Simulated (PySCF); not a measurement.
# [Dy(CO)2]3+: forces at shaken geometries

How stiff is [Dy(CO)2]3+? Its atoms are displaced at random by several amounts. It is a constructed species; whether it can be made isn't addressed.

The runs use PySCF 2.14.0; PBE0, Dy lcecp-1-SVP with ECP55, C def2-SVP, O def2-SVP; scalar-relativistic core potentials, no spin–orbit coupling.

3 further runs of the same task are left out: 2 for a known fault of the program, 1 that didn't finish.

## Step 1: Starting geometry

5 atoms, charge 3, spin multiplicity 1.

Bond lengths: Dy1–C2 2.582 Å, Dy1–C4 2.582 Å, C2–O3 1.111 Å, C4–O5 1.111 Å. Angles: C2–Dy1–C4 112.7°, Dy1–C2–O3 179.5°, Dy1–C4–O5 179.5°.

Coordinates:

```xyz
5

Dy   -1.2285    0.0129    0.0000
C     0.2019   -0.0021    2.1493
O     0.8090   -0.0085    3.0800
C     0.2019   -0.0021   -2.1493
O     0.8090   -0.0085   -3.0800
```

Formal oxidation states: Dy +3. Each metal's 9 4f electrons lie in its core potential, so multiplicities, spins and levels count the valence alone. An earlier session relaxed this geometry at PBE0, Dy lcecp-1-SVP with ECP55, C def2-SVP, O def2-SVP (singlet, point group C2v).

Its energy there is -261.934702 Eh.

## Step 2: Atoms moved at random, σ = 0.03 Å

File run.py (the lines that set the calculation):

```python
mol = gto.M(atom='''
Dy    -1.22451     0.02841     0.01982
C      0.19425     0.03695     2.18452
O      0.82999    -0.04972     3.06058
C      0.20503    -0.00416    -2.15418
O      0.78842    -0.01980    -3.11074''',
    basis={'Dy': 'lcecp-1-SVP', 'C': 'def2-SVP', 'O': 'def2-SVP'},
    ecp={'Dy': 'lcecp-1-SVP'},
    charge=3, spin=0)
mf = dft.RKS(mol, xc='PBE0')
mf.grids.atom_grid = (50, 194)  # f atoms: unpruned, at least (60, 302)
mf = mf.density_fit()  # fitting sets: Dy AutoAux, C def2-universal-JKFIT, O def2-universal-JKFIT
mf.conv_tol = 1e-08; mf.max_cycle = 55
mf.kernel(dm0)  # dm0: the density of the relaxed state
```

The run is started by

```sh
$ OMP_NUM_THREADS=2 python run.py
```

What it wrote:

```text
init E= -261.935785848769
  HOMO = -1.01943733022359  LUMO = -0.736967035555503  gap/eV = 7.68641
cycle= 1 E= -261.931984295605  delta_E= 0.0038  |g|= 0.0312  |ddm|= 0.193
  HOMO = -1.01865813008406  LUMO = -0.73749357163404  gap/eV = 7.65088
cycle= 2 E= -261.931860572524  delta_E= 0.000124  |g|= 0.051  |ddm|= 0.0587
  HOMO = -1.02106970631798  LUMO = -0.737407197868536  gap/eV = 7.71885
cycle= 3 E= -261.932307853478  delta_E= -0.000447  |g|= 0.0132  |ddm|= 0.0311
  HOMO = -1.02230845246649  LUMO = -0.737536204408098  gap/eV = 7.74905
cycle= 4 E= -261.932343387769  delta_E= -3.55e-05  |g|= 0.00333  |ddm|= 0.0121
  HOMO = -1.02217995949227  LUMO = -0.737494860420403  gap/eV = 7.74668
cycle= 5 E= -261.932344025632  delta_E= -6.38e-07  |g|= 0.00327  |ddm|= 0.00363
  HOMO = -1.02215965171048  LUMO = -0.737554654649717  gap/eV = 7.74450
cycle= 6 E= -261.932346019409  delta_E= -1.99e-06  |g|= 0.000429  |ddm|= 0.00193
  HOMO = -1.02217028793151  LUMO = -0.737537101563252  gap/eV = 7.74526
cycle= 7 E= -261.932346058718  delta_E= -3.93e-08  |g|= 2.58e-05  |ddm|= 0.000302
  HOMO = -1.02216504410935  LUMO = -0.737539822070132  gap/eV = 7.74505
cycle= 8 E= -261.932346058929  delta_E= -2.11e-10  |g|= 6.99e-06  |ddm|= 3.92e-05
  HOMO = -1.0221667487478  LUMO = -0.737538826890319  gap/eV = 7.74512
Extra cycle  E= -261.932346058923  delta_E= 5.8e-12  |g|= 9.42e-06  |ddm|= 1.55e-05
converged SCF energy = -261.932346058923
```

Run time: 2.4 s. Hardware: 2 threads of Arm Neoverse V1, shared host.

It gives: E = -261.932346 Eh (+0.064 eV from the relaxed state), HOMO -27.81 eV, LUMO -20.07 eV, Mulliken charge on Dy1 +2.40 e, largest force component 3.349 eV/Å. 

```
atom      Fx      Fy  Fz (eV/Å)
 Dy1   0.067   0.042     -0.032
  C2  -2.304   0.175     -3.349
  O3   2.305  -0.218      3.294
  C4   0.585  -0.019     -1.036
  O5  -0.653   0.020      1.123
```

## Step 3: Atoms moved at random, σ = 0.03 Å

File run.py (the lines that set the calculation):

```python
mol = gto.M(atom='''
Dy    -1.19616    -0.00055    -0.02252
C      0.21014     0.05313     2.11449
O      0.79617    -0.01205     3.07772
C      0.20816    -0.00933    -2.10962
O      0.77487    -0.03953    -3.06007''',
    basis={'Dy': 'lcecp-1-SVP', 'C': 'def2-SVP', 'O': 'def2-SVP'},
    ecp={'Dy': 'lcecp-1-SVP'},
    charge=3, spin=0)
mf = dft.RKS(mol, xc='PBE0')
mf.grids.atom_grid = (50, 194)  # f atoms: unpruned, at least (60, 302)
mf = mf.density_fit()  # fitting sets: Dy AutoAux, C def2-universal-JKFIT, O def2-universal-JKFIT
mf.conv_tol = 1e-08; mf.max_cycle = 55
mf.kernel(dm0)  # dm0: the density of the relaxed state
```

The run is started by

```sh
$ OMP_NUM_THREADS=2 python run.py
```

What it wrote:

```text
init E= -261.917045285838
  HOMO = -1.03327744439697  LUMO = -0.741542578038564  gap/eV = 7.93851
cycle= 1 E= -261.932528385589  delta_E= -0.0155  |g|= 0.0423  |ddm|= 0.167
  HOMO = -1.01790796389763  LUMO = -0.740251715912331  gap/eV = 7.55541
cycle= 2 E= -261.931783374489  delta_E= 0.000745  |g|= 0.0814  |ddm|= 0.0772
  HOMO = -1.02489979197425  LUMO = -0.739082164829603  gap/eV = 7.77749
cycle= 3 E= -261.932974848683  delta_E= -0.00119  |g|= 0.0163  |ddm|= 0.0477
  HOMO = -1.02722051859636  LUMO = -0.739079585433751  gap/eV = 7.84071
cycle= 4 E= -261.93303262769  delta_E= -5.78e-05  |g|= 0.0025  |ddm|= 0.0145
  HOMO = -1.02710250843362  LUMO = -0.739074542201725  gap/eV = 7.83764
cycle= 5 E= -261.933033092508  delta_E= -4.65e-07  |g|= 0.00243  |ddm|= 0.00285
  HOMO = -1.02709560041289  LUMO = -0.739106245400971  gap/eV = 7.83659
cycle= 6 E= -261.933034172365  delta_E= -1.08e-06  |g|= 0.000511  |ddm|= 0.00153
  HOMO = -1.02712665996278  LUMO = -0.739082153218563  gap/eV = 7.83809
cycle= 7 E= -261.933034227174  delta_E= -5.48e-08  |g|= 4.05e-05  |ddm|= 0.000381
  HOMO = -1.0271138736585  LUMO = -0.739086461506408  gap/eV = 7.83763
cycle= 8 E= -261.933034227655  delta_E= -4.81e-10  |g|= 1.18e-05  |ddm|= 6.24e-05
  HOMO = -1.02711529016483  LUMO = -0.739085736767283  gap/eV = 7.83768
Extra cycle  E= -261.933034227675  delta_E= -1.96e-11  |g|= 9.03e-06  |ddm|= 2.43e-05
converged SCF energy = -261.933034227675
```

It took 2.5 s on 2 threads of Arm Neoverse V1, shared host.

It gives: E = -261.933034 Eh (+0.045 eV from the relaxed state), HOMO -27.95 eV, LUMO -20.11 eV, Mulliken charge on Dy1 +2.37 e, largest force component 2.234 eV/Å. 

```
atom      Fx      Fy  Fz (eV/Å)
 Dy1  -0.294   0.049      0.243
  C2   1.321  -0.265      2.234
  O3  -1.251   0.229     -2.108
  C4  -0.139  -0.025      0.137
  O5   0.362   0.012     -0.506
```

## Step 4: Atoms moved at random, σ = 0.06 Å

File run.py (the lines that set the calculation):

```python
mol = gto.M(atom='''
Dy    -1.18625     0.01703    -0.01767
C      0.32678    -0.02054     2.25202
O      0.74361     0.04262     3.07522
C      0.15798     0.03363    -2.22032
O      0.75105    -0.08106    -3.08925''',
    basis={'Dy': 'lcecp-1-SVP', 'C': 'def2-SVP', 'O': 'def2-SVP'},
    ecp={'Dy': 'lcecp-1-SVP'},
    charge=3, spin=0)
mf = dft.RKS(mol, xc='PBE0')
mf.grids.atom_grid = (50, 194)  # f atoms: unpruned, at least (60, 302)
mf = mf.density_fit()  # fitting sets: Dy AutoAux, C def2-universal-JKFIT, O def2-universal-JKFIT
mf.conv_tol = 1e-08; mf.max_cycle = 55
mf.kernel(dm0)  # dm0: the density of the relaxed state
```

The run is started by

```sh
$ OMP_NUM_THREADS=2 python run.py
```

What it wrote:

```text
init E= -262.23729206117
  HOMO = -0.92245411049721  LUMO = -0.687449146667778  gap/eV = 6.39481
cycle= 1 E= -261.770939495476  delta_E= 0.466  |g|= 0.131  |ddm|= 0.581
  HOMO = -1.02014447305274  LUMO = -0.725800497041769  gap/eV = 8.00951
cycle= 2 E= -261.772294870943  delta_E= -0.00136  |g|= 0.14  |ddm|= 0.239
  HOMO = -1.01319698678505  LUMO = -0.733940393615398  gap/eV = 7.59896
cycle= 3 E= -261.775781631059  delta_E= -0.00349  |g|= 0.0396  |ddm|= 0.0961
  HOMO = -1.0074960441539  LUMO = -0.734872751208005  gap/eV = 7.41846
cycle= 4 E= -261.776052021226  delta_E= -0.00027  |g|= 0.0136  |ddm|= 0.036
  HOMO = -1.00801802873697  LUMO = -0.735086480018363  gap/eV = 7.42685
cycle= 5 E= -261.77607570731  delta_E= -2.37e-05  |g|= 0.00824  |ddm|= 0.0111
  HOMO = -1.00844753137498  LUMO = -0.734990513797007  gap/eV = 7.44114
cycle= 6 E= -261.77608823154  delta_E= -1.25e-05  |g|= 0.000817  |ddm|= 0.00514
  HOMO = -1.00827894140085  LUMO = -0.735034382413478  gap/eV = 7.43536
cycle= 7 E= -261.776088398455  delta_E= -1.67e-07  |g|= 9.66e-05  |ddm|= 0.000922
  HOMO = -1.0082818646922  LUMO = -0.735020727666474  gap/eV = 7.43581
cycle= 8 E= -261.776088401307  delta_E= -2.85e-09  |g|= 2.45e-05  |ddm|= 0.000147
  HOMO = -1.00829102308114  LUMO = -0.735022203598857  gap/eV = 7.43602
Extra cycle  E= -261.776088401399  delta_E= -9.15e-11  |g|= 1.83e-05  |ddm|= 5.07e-05
converged SCF energy = -261.776088401399
```

It took 2.4 s on 2 threads of Arm Neoverse V1, shared host.

It gives: E = -261.776088 Eh (+4.316 eV from the relaxed state), HOMO -27.44 eV, LUMO -20.00 eV, Mulliken charge on Dy1 +2.40 e, largest force component 48.204 eV/Å. 

```
atom       Fx      Fy  Fz (eV/Å)
 Dy1    0.426   0.005      0.543
  C2  -24.775  -3.470    -48.204
  O3   24.325   3.526     47.636
  C4   -5.116   0.792      7.686
  O5    5.139  -0.854     -7.661
```

## Step 5: The displacements side by side

| σ (Å) | energy rise (eV) | harmonic estimate −½ F·u (eV) | largest force component (eV/Å) |
| --- | --- | --- | --- |
| 0.03 | 0.064 | 0.057 | 3.35 |
| 0.03 | 0.045 | 0.048 | 2.23 |
| 0.06 | 4.316 | 5.035 | 48.20 |

Every displacement raises the energy. For a harmonic well the rise equals −½ F·u; the two differ by at most 17 % here (a move with σ = 0.06 Å), from anharmonicity, the grid and the small forces left at the relaxed point. These are double-zeta-type bases without diffuse functions. Spin–orbit coupling is left out.
